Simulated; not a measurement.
# CH3BNO2: single point from an input written key by key

Aim: a single point from an input written key by key, for CH3BNO2, run from a script. SMILES: [N]=CB(O)O.

Program: the Python package of the program. Level of theory: BHLYP/def2-SVP. These are calculated values, not measurements.

## 1. Starting point

Bond lengths: N1–C2 1.281 Å, C2–B3 1.564 Å, B3–O4 1.462 Å, B3–O5 1.461 Å, C2–H6 1.084 Å, O4–H7 0.991 Å, O5–H8 0.991 Å. Angles: N1–C2–B3 120.3°, N1–C2–H6 119.8°, B3–C2–H6 119.8°, C2–B3–O4 120.3°, C2–B3–O5 119.8°, O4–B3–O5 119.8°, B3–O4–H7 104.7°, B3–O5–H8 104.7°.

The script holds or builds the structure itself.

## 2. Script

ch3bno2_deck.py reads:

```python
# -*- coding: utf-8 -*-
'''CH3BNO2 through the session interface.'''

import logging
import sys

import dft as az
import numpy as np

logging.basicConfig(stream=sys.stdout, format='%(levelname)s %(message)s')
logger = logging.getLogger('dft_job')
logger.setLevel(logging.INFO)

DECK = '''
crystal:
  periodic: [false, false, false]
  atoms:
    - { symbol: 'N', position_ang: [2.1743, 0.1521, -0.0791] }
    - { symbol: C, position_ang: [1.1181, -0.5611, 0.049] }
    - { symbol: B, position_ang: [-0.2714, 0.1191, 0.2816] }
    - { symbol: O, position_ang: [-0.376, 1.5744, 0.3662] }
    - { symbol: O, position_ang: [-1.4674, -0.7049, 0.4359] }
    - { symbol: H, position_ang: [1.1875, -1.642, -0.0055] }
    - { symbol: H, position_ang: [-0.5425, 1.8688, -0.5649] }
    - { symbol: H, position_ang: [-1.8226, -0.8065, -0.4832] }
magnetization:
  spin_polarized: true
  initial_magnetization: 1
basis:
  gaussian: { orbitals: def2-SVP }
hamiltonian:
  xc: { name: BHLYP }
output:
  forces: true
'''

session = az.Session.from_yaml(DECK)
summary = session.plan(threads=1).execute().report

for key in ('converged', 'free_energy_ev', 'reference_energy_ev', 'n_frozen', 'n_occupied', 'n_virtual'):
    logger.info(f'{key:22s} {summary[key]}')
symbols = ['N', 'C', 'B', 'O', 'O', 'H', 'H', 'H']
field = summary['mean_field']
print('<S^2> =', round(abs(field['state']['spin_squared']), 4), ' all-electron relativity setting:', field['relativity'])
print('passes:', field['passes'])
if 'symmetry' in field:
    print('occupied orbitals by irrep:', field['symmetry']['occupied'])

forces = np.array(summary['forces_ev_ang'])
print('largest force', round(float(np.linalg.norm(forces, axis=1).max()), 4), 'eV/A, rms', round(float(np.sqrt((forces ** 2).mean())), 4))
charges = summary['charge_distribution']
dipole = np.array(charges['dipole_moment_e_ang']) * 4.803205
logger.info('dipole (D): {:.3f} {:.3f} {:.3f}, length {:.3f}'.format(*dipole, np.linalg.norm(dipole)))
logger.info('atom  Mulliken   Lowdin')
for symbol, m, l in zip(symbols, charges['mulliken_charges_e'], charges['lowdin_charges_e']):
    logger.info(f'{symbol:4s} {m:9.3f} {l:8.3f}')
```

## 3. Running it

Started as:

```bash
> python ch3bno2_deck.py
```

Output:

```text
INFO converged              True
INFO free_energy_ev         -7336.467575335045
INFO reference_energy_ev    -7336.467575335045
INFO n_frozen               0
INFO n_occupied             [19, 18]
INFO n_virtual              [66, 67]
<S^2> = 0.7854  all-electron relativity setting: none
passes: {'evaluations': 20, 'products': 20}
occupied orbitals by irrep: [{'A': 19}, {'A': 18}]
largest force 3.6958 eV/A, rms 1.5655
INFO dipole (D): -1.536 -1.349 -2.951, length 3.590
INFO atom  Mulliken   Lowdin
INFO N       -0.093    0.172
INFO C       -0.034   -0.150
INFO B        0.198   -0.433
INFO O       -0.275    0.156
INFO O       -0.280    0.152
INFO H        0.075    0.027
INFO H        0.205    0.039
INFO H        0.205    0.038
```

It took 4.6 s on 1 thread of Arm Neoverse V2, shared host; peak memory 0.25 GiB.

Lines on the test bed's own set-up are left out of the output.

A comment line of the script is reworded here; the code is as run.

## 4. What the engine kept of the run

From the engine's report, whether the script printed it or not:

| item | value |
| --- | --- |
| SCF cycles in all | 25 |
| orbitals | 85 |
| total energy (eV) | -7336.46758 |

## 5. The command-line twin

Run from a file, the same calculation prints its log.

input.yaml reads:

```yaml
crystal:
  periodic: [false, false, false]
  atoms:
    - { symbol: "N", position_ang: [2.1743, 0.1521, -0.0791] }
    - { symbol: C, position_ang: [1.1181, -0.5611, 0.049] }
    - { symbol: B, position_ang: [-0.2714, 0.1191, 0.2816] }
    - { symbol: O, position_ang: [-0.376, 1.5744, 0.3662] }
    - { symbol: O, position_ang: [-1.4674, -0.7049, 0.4359] }
    - { symbol: H, position_ang: [1.1875, -1.642, -0.0055] }
    - { symbol: H, position_ang: [-0.5425, 1.8688, -0.5649] }
    - { symbol: H, position_ang: [-1.8226, -0.8065, -0.4832] }
magnetization:
  spin_polarized: true
  initial_magnetization: 1
basis:
  gaussian: { orbitals: def2-SVP }
hamiltonian:
  xc: { name: BHLYP }
output:
  forces: true
```

Started as:

```bash
> dft run input.yaml --threads 1 --pin off --max-ram 4096MiB --backend cpu --events-out ev --progress --plain --runs-dir out
```

Output:

```text
Warning: RAYON_NUM_THREADS=1 ignored (pool sized by the plan → 1); use --threads N
Engine: dft, aarch64-unknown-linux-gnu
Functional definition: BHLYP
  parameter a = 0.5
  exchange = (1 - a)*b88_x + a*exact_x
  correlation = lyp_c
840 factors; integrals over basis functions are off by at most 1.6e-3 eV
mean field evaluation 1: about -7330.6319 eV, gradient 3.9e1 eV
mean field evaluation 2: about -7329.8566 eV, gradient 4.3e1 eV
mean field evaluation 4: about -7336.3576 eV, gradient 2.1e0 eV
mean field evaluation 8: about -7336.4620 eV, gradient 2.2e-1 eV
mean field evaluation 16: about -7336.4674 eV, gradient 5.7e-3 eV
mean field -7336.46743779 eV, -269.6102055025 hartree, gradient 3.5e-5 eV, S^2 0.785444; 0 other end points of the search recorded, 0 dependent functions left out
the calculation of the forces begins
reference -7336.46757534 eV, -269.6102105572 hartree; 19, 18 occupied and 66, 67 virtual orbitals, 840 factors
Total energy: -7336.46757534 eV, -269.6102105572 hartree
Atom 0 at     2.174300     0.152100    -0.079100 Å, force    -2.041010    -1.505174     0.213434 eV/Å
Atom 1 at     1.118100    -0.561100     0.049000 Å, force     2.154277     1.785490    -0.171063 eV/Å
Atom 2 at    -0.271400     0.119100     0.281600 Å, force    -2.949766     1.746540     1.003397 eV/Å
Atom 3 at    -0.376000     1.574400     0.366200 Å, force    -0.066082    -3.087472    -2.030255 eV/Å
Atom 4 at    -1.467400    -0.704900     0.435900 Å, force     2.264713     1.664380    -2.166730 eV/Å
Atom 5 at     1.187500    -1.642000    -0.005500 Å, force     0.166446    -0.508304    -0.032955 eV/Å
Atom 6 at    -0.542500     1.868800    -0.564900 Å, force     0.258496    -0.055864     1.600498 eV/Å
Atom 7 at    -1.822600    -0.806500    -0.483200 Å, force     0.212924    -0.039596     1.583674 eV/Å
Dipole moment:    -0.319816    -0.280937    -0.614335 e Å
```

Wall time 4.4 s (1 thread of Arm Neoverse V2, shared host); peak memory 0.19 GiB.

Script and command line differ by 0.000 meV in the energy.

## 6. Results

| quantity | value |
| --- | --- |
| total energy | -7336.4676 eV |
| largest force | 3.696 eV/Å |
| dipole moment | 3.59 D |
| <S²> of the mean field (pure state) | 0.785 (0.75) |

What this shows: Forces reach 3.70 eV/Å, so the atoms aren't at rest. The geometry is a force-field or estimated start, not a minimum of this method, and the basis set is short of its limit. The species is open-shell (spin multiplicity 2). The Löwdin charges here are taken after orthogonalising the functions within each atom; they differ from plain Löwdin charges, and their signs can be unphysical.
